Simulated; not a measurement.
# MgSnC2: what a guessed cell relaxes into, part 3 of 3

Aim: relax a trial structure of MgSnC2 and see where it ends.

DFT PBE, scalar-relativistic, plane waves, PAW. Earlier steps stand in the parts before.

## 4. Final relaxation

The end of the coarse run is made exact in the group found at a tolerance of 0.06 Å and reduced to its primitive cell.

The input, input.yaml:

```yaml
crystal:
  lattice:
    - [4.5436624824, 0.0, 0.0]
    - [0.0, 4.5436624824, 0.0]
    - [0.0, 0.0, 5.8116983913]
  atoms:
    - { symbol: Mg, position: [0.0, 0.0, 0.0] }
    - { symbol: Mg, position: [0.5, 0.5, 0.5] }
    - { symbol: Sn, position: [0.5, 0.5, 0.0] }
    - { symbol: Sn, position: [0.0, 0.0, 0.5] }
    - { symbol: C, position: [0.1169739804, 0.3830260196, 0.25] }
    - { symbol: C, position: [0.8830260196, 0.6169739804, 0.25] }
    - { symbol: C, position: [0.3830260196, 0.8830260196, 0.75] }
    - { symbol: C, position: [0.6169739804, 0.1169739804, 0.75] }
basis:
  ecutwfc: 420
kpoints:
  mp_grid: { grid: [8, 8, 8] }
hamiltonian:
  xc: pbe
scf:
  occupations: { method: gaussian, width: 0.1 }
output:
  forces: true
  stress: true
  eigenvalues: true
relax:
  adjacent_minimum: "off"
  f_tol: 0.01
  max_steps: 80
  cell: { stress_tol: 0.05 }
```

Started as:

```console
dft run input.yaml --threads 1 --pin off --max-ram 2560MiB --backend cpu --events-out ev --progress --plain --runs-dir out
```

The program printed:

```text
Warning: RAYON_NUM_THREADS=1 ignored (pool sized by the plan → 1); use --threads N
Engine: dft, aarch64-unknown-linux-gnu
Pseudopotentials: kind: paw
Pseudopotential: Mg, paw, valence charge 10, recommended cutoff 420 eV (normal), Mg.paw
Pseudopotential: Sn, paw, valence charge 14, recommended cutoff 420 eV (normal), Sn.paw
Pseudopotential: C, paw, valence charge 4, recommended cutoff 420 eV (normal), C.paw
Functional definition: PBE
  parameter kappa = 0.804
  parameter beta = 0.06672455060314922
  exchange = pbe_x(kappa = kappa, mu = beta*pi^2/3)
  correlation = pbe_c(beta = beta)
Crystal: 8 atoms, lattice volume = 119.982 Å³
Basis set: ecut = 420 eV, 2355 PW (Γ), exchange–correlation on 64×64×80 points (8 copies of the dense FFT grid, shifted against one another)
Bands: 40, of which v1, the nominal top of the filled ones, is band 32 counted from 1 (31 counted from 0)
Symmetry: 8 space group operations
Space group: P-4n2 (ITA 118), of the structure as read, at distance tolerance 4.9e-5 Å
k-points: 75 of 512 (time reversal used)
Non-local potential: Mg, projectors of the file, l = 0: 3, l = 1: 2, l = 2: 1
Non-local potential: Sn, projectors of the file, l = 0: 2, l = 1: 2, l = 2: 2, l = 3: 2
Non-local potential: C, projectors of the file, l = 0: 2, l = 1: 2, l = 2: 1
PAW form: soft (Blöchl's): semilocal exchange-correlation on the pseudo side does not see the compensation charge
PAW one-centre angular grid: Mg, 110 points (default); XC on 64 Gauss nodes
PAW one-centre angular grid: Sn, 590 points (default); XC on 64 Gauss nodes
PAW one-centre angular grid: C, 110 points (default); XC on 64 Gauss nodes
Initial density: superposition of atomic densities (neutral atoms: chi_scale 0, normalization atom), corrected by the library's trained network
Initial wavefunctions: pseudopotential atomic-orbital guess
Functional: x = pbe(κ = 0.804, μ = 0.2195149727645171), c = pbe(β = 0.06672455060314922)
SCF iter   1: F=—  HF=-16893.123648 eV  |F-HF|=—  |Δ(HF+E_count)|=         —  Δρ=5.95e-3  dr2=3.38e-2  ethr=1.77e-3  ⟨swp⟩=7.5  Hψ=13925  notcnv=0
preconditioner: auto → LDOS  [metal: Δε(μ)=0.025 eV  Ē_g=15.757 eV  σ=0.100 eV  W_gap=0.14  n_scr=28 (ndim 8)  ℏωp=23.5 eV  f_vac=0.012  D(μ)=2.20/eV (n_scr^D=14)  β→1.0]
SCF iter   2: F=—  HF=-16893.123600 eV  |F-HF|=—  |Δ(HF+E_count)|=   4.84e-5  Δρ=1.18e-3  dr2=2.04e-3  ethr=5.29e-5  ⟨swp⟩=2.0  Hψ=4488  notcnv=0  defer=1
SCF iter   3: F=—  HF=-16893.124184 eV  |F-HF|=—  |Δ(HF+E_count)|=   5.85e-4  Δρ=4.49e-4  dr2=3.06e-4  ethr=3.18e-6  ⟨swp⟩=2.0  Hψ=4131  notcnv=0  defer=1
SCF iter   4: F=—  HF=-16893.124235 eV  |F-HF|=—  |Δ(HF+E_count)|=   5.04e-5  Δρ=1.46e-4  dr2=4.13e-5  ethr=4.78e-7  ⟨swp⟩=2.0  Hψ=3876  notcnv=0  defer=1
SCF iter   5: F=—  HF=-16893.124309 eV  |F-HF|=—  |Δ(HF+E_count)|=   7.48e-5  Δρ=5.23e-5  dr2=4.95e-6  ethr=6.45e-8  ⟨swp⟩=2.0  Hψ=3716  notcnv=0  defer=1
SCF iter   6: F=—  HF=-16893.124312 eV  |F-HF|=—  |Δ(HF+E_count)|=   2.49e-6  Δρ=9.53e-6  dr2=1.86e-7  ethr=7.73e-9  ⟨swp⟩=2.0  Hψ=3772  notcnv=0  defer=1
SCF iter   7: F=-16893.124312 eV  HF=-16893.124312 eV  |F-HF|=1.41e-9  |Δ(HF+E_count)|=   1.12e-7  Δρ=1.34e-6  dr2=2.02e-9  ethr=1.56e-10  ⟨swp⟩=10.0  Hψ=13381  notcnv=0
SCF 1 converged in 7 iterations: F = -16893.124312 eV  dr2 = 2.02e-9
relax step   1: F+E_penalty+E_count = -16893.12431198 eV  Δ(F+E_penalty+E_count) = +0.000e0 eV  max|allowed force component| = 9.347e-2 eV/Å  Δτ_max = 0.0000 Å  P = -0.167 GPa  Ω = 119.982 Å³  (7 SCF iters, dr2 threshold 1.00e-7 eV, accepted)
Crystal: 8 atoms, lattice volume = 119.892 Å³
Initial density: handed on by an earlier stage of this run
Initial wavefunctions: those handed on with the density
iter 1 solved again at ethr=1.56e-7 eV; its pass at ethr=3.10e-3 eV (dr2=1.00e-4 eV) is discarded
SCF iter   1: F=—  HF=-16893.125105 eV  |F-HF|=—  |Δ(HF+E_count)|=         —  Δρ=3.81e-4  dr2=1.17e-4  ethr=1.56e-7  ⟨swp⟩=3.0  Hψ=14303  notcnv=0
preconditioner: auto → LDOS  [metal: Δε(μ)=0.017 eV  Ē_g=15.761 eV  σ=0.100 eV  W_gap=0.10  n_scr=28 (ndim 8)  ℏωp=23.5 eV  f_vac=0.025  D(μ)=2.22/eV (n_scr^D=14)  β→1.0]
SCF iter   2: F=—  HF=-16893.125141 eV  |F-HF|=—  |Δ(HF+E_count)|=   3.56e-5  Δρ=9.77e-5  dr2=1.34e-5  ethr=1.56e-7  ⟨swp⟩=2.0  Hψ=4050  notcnv=0
SCF iter   3: F=—  HF=-16893.125138 eV  |F-HF|=—  |Δ(HF+E_count)|=   2.98e-6  Δρ=2.65e-5  dr2=7.82e-7  ethr=2.09e-8  ⟨swp⟩=2.1  Hψ=4809  notcnv=0
SCF iter   4: F=-16893.125138 eV  HF=-16893.125138 eV  |F-HF|=1.97e-8  |Δ(HF+E_count)|=   1.00e-7  Δρ=5.24e-6  dr2=4.42e-8  ethr=8.53e-10  ⟨swp⟩=6.6  Hψ=12673  notcnv=0
SCF 2 converged in 4 iterations: F = -16893.125138 eV  dr2 = 4.42e-8
relax step   2: F+E_penalty+E_count = -16893.12513761 eV  Δ(F+E_penalty+E_count) = -8.256e-4 eV  max|allowed force component| = 6.565e-2 eV/Å  Δτ_max = 0.0003 Å  P = -0.004 GPa  Ω = 119.892 Å³  energy of the carried Pulay correction = +1.138e-4 eV  (4 SCF iters, dr2 threshold 5.46e-7 eV, accepted)
Crystal: 8 atoms, lattice volume = 119.949 Å³
iter 1 solved again at ethr=1.65e-7 eV; its pass at ethr=3.10e-3 eV (dr2=1.05e-4 eV) is discarded
SCF iter   1: F=—  HF=-16893.125568 eV  |F-HF|=—  |Δ(HF+E_count)|=         —  Δρ=3.53e-4  dr2=1.20e-4  ethr=1.65e-7  ⟨swp⟩=2.1  Hψ=12233  notcnv=0
preconditioner: auto → LDOS  [metal: Δε(μ)=0.018 eV  Ē_g=15.758 eV  σ=0.100 eV  W_gap=0.10  n_scr=28 (ndim 8)  ℏωp=23.5 eV  f_vac=0.025  D(μ)=2.20/eV (n_scr^D=14)  β→1.0]
SCF iter   2: F=—  HF=-16893.125602 eV  |F-HF|=—  |Δ(HF+E_count)|=   3.43e-5  Δρ=1.56e-4  dr2=4.23e-5  ethr=1.65e-7  ⟨swp⟩=2.0  Hψ=4051  notcnv=0
SCF iter   3: F=—  HF=-16893.125589 eV  |F-HF|=—  |Δ(HF+E_count)|=   1.34e-5  Δρ=2.15e-5  dr2=5.75e-7  ethr=6.60e-8  ⟨swp⟩=2.0  Hψ=4038  notcnv=0
SCF iter   4: F=-16893.125589 eV  HF=-16893.125589 eV  |F-HF|=1.98e-8  |Δ(HF+E_count)|=   1.61e-8  Δρ=3.86e-6  dr2=2.69e-8  ethr=4.21e-10  ⟨swp⟩=5.9  Hψ=11580  notcnv=0
SCF 3 converged in 4 iterations: F = -16893.125589 eV  dr2 = 2.69e-8
relax step   3: F+E_penalty+E_count = -16893.12558891 eV  Δ(F+E_penalty+E_count) = -4.513e-4 eV  max|allowed force component| = 2.591e-2 eV/Å  Δτ_max = 0.0020 Å  P = +0.063 GPa  Ω = 119.949 Å³  energy of the carried Pulay correction = +4.089e-5 eV  (4 SCF iters, dr2 threshold 2.69e-7 eV, accepted)
Crystal: 8 atoms, lattice volume = 120.154 Å³
iter 1 solved again at ethr=2.25e-7 eV; its pass at ethr=3.10e-3 eV (dr2=1.44e-4 eV) is discarded
SCF iter   1: F=—  HF=-16893.125490 eV  |F-HF|=—  |Δ(HF+E_count)|=         —  Δρ=3.62e-4  dr2=1.63e-4  ethr=2.25e-7  ⟨swp⟩=3.0  Hψ=13664  notcnv=0
preconditioner: auto → LDOS  [metal: Δε(μ)=0.017 eV  Ē_g=15.750 eV  σ=0.100 eV  W_gap=0.10  n_scr=28 (ndim 8)  ℏωp=23.5 eV  f_vac=0.025  D(μ)=2.18/eV (n_scr^D=14)  β→1.0]
SCF iter   2: F=—  HF=-16893.125447 eV  |F-HF|=—  |Δ(HF+E_count)|=   4.33e-5  Δρ=9.25e-5  dr2=1.40e-5  ethr=2.25e-7  ⟨swp⟩=2.0  Hψ=4050  notcnv=0
SCF iter   3: F=—  HF=-16893.125500 eV  |F-HF|=—  |Δ(HF+E_count)|=   5.35e-5  Δρ=4.18e-5  dr2=2.28e-6  ethr=2.20e-8  ⟨swp⟩=2.9  Hψ=5313  notcnv=0
SCF iter   4: F=—  HF=-16893.125500 eV  |F-HF|=—  |Δ(HF+E_count)|=   5.48e-7  Δρ=1.18e-5  dr2=2.03e-7  ethr=3.57e-9  ⟨swp⟩=2.0  Hψ=3887  notcnv=0
SCF iter   5: F=-16893.125500 eV  HF=-16893.125500 eV  |F-HF|=1.14e-9  |Δ(HF+E_count)|=   1.35e-8  Δρ=2.96e-6  dr2=1.23e-8  ethr=6.56e-11  ⟨swp⟩=5.1  Hψ=10606  notcnv=0
SCF 4 converged in 5 iterations: F = -16893.125500 eV  dr2 = 1.23e-8
relax step   4: F+E_penalty+E_count = -16893.12549957 eV  Δ(F+E_penalty+E_count) = +8.934e-5 eV  max|allowed force component| = 6.932e-4 eV/Å  Δτ_max = 0.0018 Å  P = +0.003 GPa  Ω = 120.154 Å³  energy of the carried Pulay correction = -2.180e-4 eV  (5 SCF iters, dr2 threshold 4.20e-8 eV, accepted)
Initial wavefunctions: pseudopotential atomic-orbital guess (no wavefunctions were taken with the density)
iter 1 solved again at ethr=1.04e-7 eV; its pass at ethr=3.10e-3 eV (dr2=6.62e-5 eV) is discarded
SCF iter   1: F=—  HF=-16893.125666 eV  |F-HF|=—  |Δ(HF+E_count)|=         —  Δρ=8.53e-6  dr2=2.48e-8  ethr=1.04e-7  ⟨swp⟩=3.7  Hψ=21630  notcnv=0
preconditioner: auto → LDOS  [metal: Δε(μ)=0.017 eV  Ē_g=15.748 eV  σ=0.100 eV  W_gap=0.10  n_scr=28 (ndim 8)  ℏωp=23.5 eV  f_vac=0.025  D(μ)=2.19/eV (n_scr^D=14)  β→1.0]
SCF iter   2: F=—  HF=-16893.125724 eV  |F-HF|=—  |Δ(HF+E_count)|=   5.81e-5  Δρ=2.97e-6  dr2=1.10e-8  ethr=3.88e-11  ⟨swp⟩=3.0  Hψ=6941  notcnv=0
SCF iter   3: F=—  HF=-16893.125724 eV  |F-HF|=—  |Δ(HF+E_count)|=   2.93e-9  Δρ=8.27e-7  dr2=7.58e-10  ethr=1.72e-11  ⟨swp⟩=2.0  Hψ=5249  notcnv=0
SCF iter   4: F=—  HF=-16893.125724 eV  |F-HF|=—  |Δ(HF+E_count)|=  9.20e-10  Δρ=2.50e-7  dr2=8.35e-11  ethr=1.18e-12  ⟨swp⟩=2.0  Hψ=4807  notcnv=0
SCF iter   5: F=-16893.125724 eV  HF=-16893.125724 eV  |F-HF|=7.28e-12  |Δ(HF+E_count)|=  3.64e-11  Δρ=9.10e-8  dr2=7.81e-12  ethr=1.00e-12  ⟨swp⟩=5.3  Hψ=11006  notcnv=0
SCF 5 converged in 5 iterations: F = -16893.125724 eV  dr2 = 7.81e-12
relax step   5: F+E_penalty+E_count = -16893.12572446 eV  Δ(F+E_penalty+E_count) = -2.249e-4 eV  max|allowed force component| = 7.333e-4 eV/Å  Δτ_max = 0.0000 Å  P = +0.004 GPa  Ω = 120.154 Å³  stress off target by 1.01e-2 GPa  SCF on the basis re-selected at this cell (its energy is not comparable with the rows above)  (5 SCF iters)
basis re-selected at this cell: Δ(F+E_penalty+E_count) = -2.249e-4 eV, ΔP = +0.001 GPa vs the last step (what re-selecting the basis moved, of the pressure what is left beyond the Pulay correction that the steps carried, after the strain that the cell walked since its last selection, with what the two solves' SCF thresholds leave and, on support functions, any second-order correction that the steps lacked; it is no measure of the basis error at this ecutwfc). This SCF's stress stands 1.01e-2 GPa from its target on what of the cell is left free (relax.cell.stress_tol is 5.00e-2 GPa) and its largest allowed force component is 7.33e-4 eV/Å (relax.f_tol is 1.00e-2 eV/Å): within both
SCF converged after 5 iterations
Free energy (F): -16893.125724 eV
Harris-Foulkes:  -16893.125724 eV  (|F-HF|=7.28e-12)
Internal energy: -16893.114777 eV  (E = F + TS)
E sigma→0 (E₀):  -16893.120251 eV
Entropy (-TS):   -0.010947 eV (-1.368 meV/atom)
Fermi energy:    9.888869 eV
--- Per-component energies (eV) ---
  E_band       = -801.009008
  E_kinetic    = 872.945998
  E_local      = -5265.088355  (includes V_loc(G=0)·N_el)
  E_nonlocal   = 234.339166
  E_hartree    = 2327.033864
  E_xc         = -1013.062731
  E_vxc        = -502.561660  (∫ρ·V_xc dr)
  E_paw        = -9255.173292  (= ΣΔE_a)
  E_vpaw       = -794.711884  (= ΣTr[D̂ρ^β])
  E_aug_tail   = 0.000028  (compensation charges beyond the density's cutoff)
  E_ewald      = -4794.109455
  E_smearing   = -0.010947  (= −TS)
  E_closure    = -0.000000  (closes the sum)
  Σ components = -16893.125724   (vs F -16893.125724, Δ=0.00e0)
--- Forces (eV/Å), atoms counted from 1 ---
  atom   1  Mg    -0.00000000    -0.00000000     0.00000000
  atom   2  Mg     0.00000000    -0.00000000     0.00000000
  atom   3  Sn    -0.00000000     0.00000000     0.00000000
  atom   4  Sn    -0.00000000     0.00000000     0.00000000
  atom   5  C      0.00073331    -0.00073331     0.00000000
  atom   6  C     -0.00073331     0.00073331     0.00000000
  atom   7  C     -0.00073331    -0.00073331     0.00000000
  atom   8  C      0.00073331     0.00073331     0.00000000
  max |Σ_I F_I| component: 5.70e-16 eV/Å
--- Stress (GPa, compression-positive) ---
        0.000567      -0.000000      -0.000000
       -0.000000       0.000567      -0.000000
       -0.000000      -0.000000       0.010109
  P = ⅓ Tr σ = 0.0037 GPa (0.037 kbar)
--- Band table (eV; the first three rows and the last of 75) ---
  k-point 0: bands = ["-65.9875", "-65.9875", "-32.7461", "-32.7461", "-32.7456", "-32.7456", "-32.7431", "-32.7423", "-12.1935", "-12.1699", "-12.1697", "-12.1697", "-12.1500", "-12.1396", "-12.1396", "-12.1365", "-12.1361", "-12.1227", "-5.2379", "-4.0354", "0.8688", "1.8005", "1.8005", "2.3195", "4.5406", "5.3993", "5.3993", "5.7130", "6.1269", "7.3018", "8.4142", "8.4142", "9.9091", "10.9771", "12.7821", "12.7821", "13.0347", "13.3113", "14.6730", "14.6730"]
  k-point 1: bands = ["-65.9875", "-65.9875", "-32.7461", "-32.7461", "-32.7457", "-32.7457", "-32.7431", "-32.7424", "-12.1926", "-12.1709", "-12.1687", "-12.1687", "-12.1495", "-12.1406", "-12.1406", "-12.1370", "-12.1352", "-12.1228", "-5.2008", "-4.0939", "0.9308", "1.8146", "1.8146", "2.2637", "4.5806", "5.3362", "5.3362", "5.7809", "6.0826", "7.1632", "8.4853", "8.4853", "10.0612", "11.0482", "12.7671", "12.7671", "13.1162", "13.2226", "14.5545", "14.5545"]
  k-point 2: bands = ["-65.9875", "-65.9875", "-32.7460", "-32.7460", "-32.7457", "-32.7457", "-32.7431", "-32.7425", "-12.1901", "-12.1735", "-12.1658", "-12.1658", "-12.1481", "-12.1435", "-12.1435", "-12.1385", "-12.1330", "-12.1235", "-5.0925", "-4.2524", "1.1010", "1.8495", "1.8495", "2.1081", "4.7074", "5.1914", "5.1914", "5.9144", "5.9612", "6.8924", "8.6517", "8.6517", "10.4075", "11.2442", "12.6723", "12.6723", "12.7110", "13.7532", "14.5625", "14.5625"]
  k-point 74: bands = ["-65.9875", "-65.9875", "-32.7461", "-32.7461", "-32.7460", "-32.7460", "-32.7429", "-32.7427", "-12.1770", "-12.1770", "-12.1708", "-12.1619", "-12.1503", "-12.1503", "-12.1440", "-12.1421", "-12.1235", "-12.1219", "-4.0368", "-4.0368", "-0.8668", "0.5384", "0.8148", "3.1707", "3.7381", "3.7381", "6.1303", "6.1303", "8.2845", "8.6394", "9.0593", "10.3758", "10.3758", "11.1052", "11.1052", "12.8481", "12.8481", "12.9613", "13.8982", "14.0409"]
--- Relaxed structure (4 steps of the walk, 4 accepted, 1 SCFs on fresh bases) ---
  F+E_penalty+E_count = -16893.12572446 eV   max|allowed force component| = 7.333e-4 eV/Å   (the final SCF, on the basis selected at the relaxed cell)
  cell:  # Å, volume = 120.1543 Å³
    - [4.5412213860534925, 2.040356195780458e-33, -5.204151185620798e-19]
    - [2.040356195780458e-33, 4.5412213860534925, -2.48391189051534e-33]
    - [-6.656514912960418e-19, -3.177116873041561e-33, 5.826313956398035]
  atoms:
    - { symbol: Mg, position: [-5.965463855894075e-21, 5.2197808739068915e-21, 2.2265164058104658e-35] }
    - { symbol: Mg, position: [0.5, 0.5, 0.5000000000000001] }
    - { symbol: Sn, position: [0.5, 0.5, 2.7685242950566515e-34] }
    - { symbol: Sn, position: [-5.965463855893475e-21, 5.219780873904984e-21, 0.5000000000000001] }
    - { symbol: C, position: [0.11634309360628213, 0.38365690639371786, 0.25000000000000006] }
    - { symbol: C, position: [0.8836569063937177, 0.616343093606282, 0.25000000000000006] }
    - { symbol: C, position: [0.38365690639371786, 0.8836569063937177, 0.7500000000000003] }
    - { symbol: C, position: [0.616343093606282, 0.11634309360628213, 0.7500000000000003] }
```

It took 4.5 min on 1 thread of Arm Neoverse N1, shared host; peak memory 0.53 GiB.

Step by step:

```
step  E - E(step 1) (eV/cell)  largest force component (eV/Å)  pressure (GPa)  volume (Å³)
   1                   0.0000                          0.0935           -0.17       119.98
   2                  -0.0008                          0.0656            0.00       119.89
   3                  -0.0013                          0.0259            0.06       119.95
   4                  -0.0012                          0.0007            0.00       120.15
   5                  -0.0014                          0.0007            0.00       120.15
```

Step 1 is the start. Step 5 repeats the geometry before it on a plane-wave basis chosen anew for that cell, so its energy need not be comparable with the rows above.

|  | before | after | change |
| --- | --- | --- | --- |
| a (Å) | 4.544 | 4.541 | -0.1 % |
| b (Å) | 4.544 | 4.541 | -0.1 % |
| c (Å) | 5.812 | 5.826 | +0.3 % |
| volume (Å³/atom) | 15.00 | 15.02 | +0.1 % |
| shortest distance (Å) | 1.503 | 1.494 | -0.6 % |
| space group (0.01 Å) | P-4n2 | P-4n2 | same |

The run keeps the 8 symmetry operations of the start, so it could not have lowered the symmetry.

## 5. Summary of results

What follows sums up all 3 parts. Changes of volume or cell count from the first structure of part 1.

```
                              quantity                                                                      value
symmetry at the end (tolerance 0.05 Å)                                                space group P-4n2 (No. 118)
                     conventional cell  a = 4.541 Å, b = 4.541 Å, c = 5.826 Å, α = 90.00°, β = 90.00°, γ = 90.00°
                                volume                                                              15.02 Å³/atom
     energy over the elements, grey Sn                                                              +0.84 eV/atom
                       gap on the mesh                                                               none (metal)
```

**Reading.** The space group P-4n2 (No. 118) is kept, and the volume per atom grows by 32.4 % from the first guess. With a positive formation energy it can't be a ground state. No finished test with a distortion of lower symmetry is shown, so the end may be a saddle point.
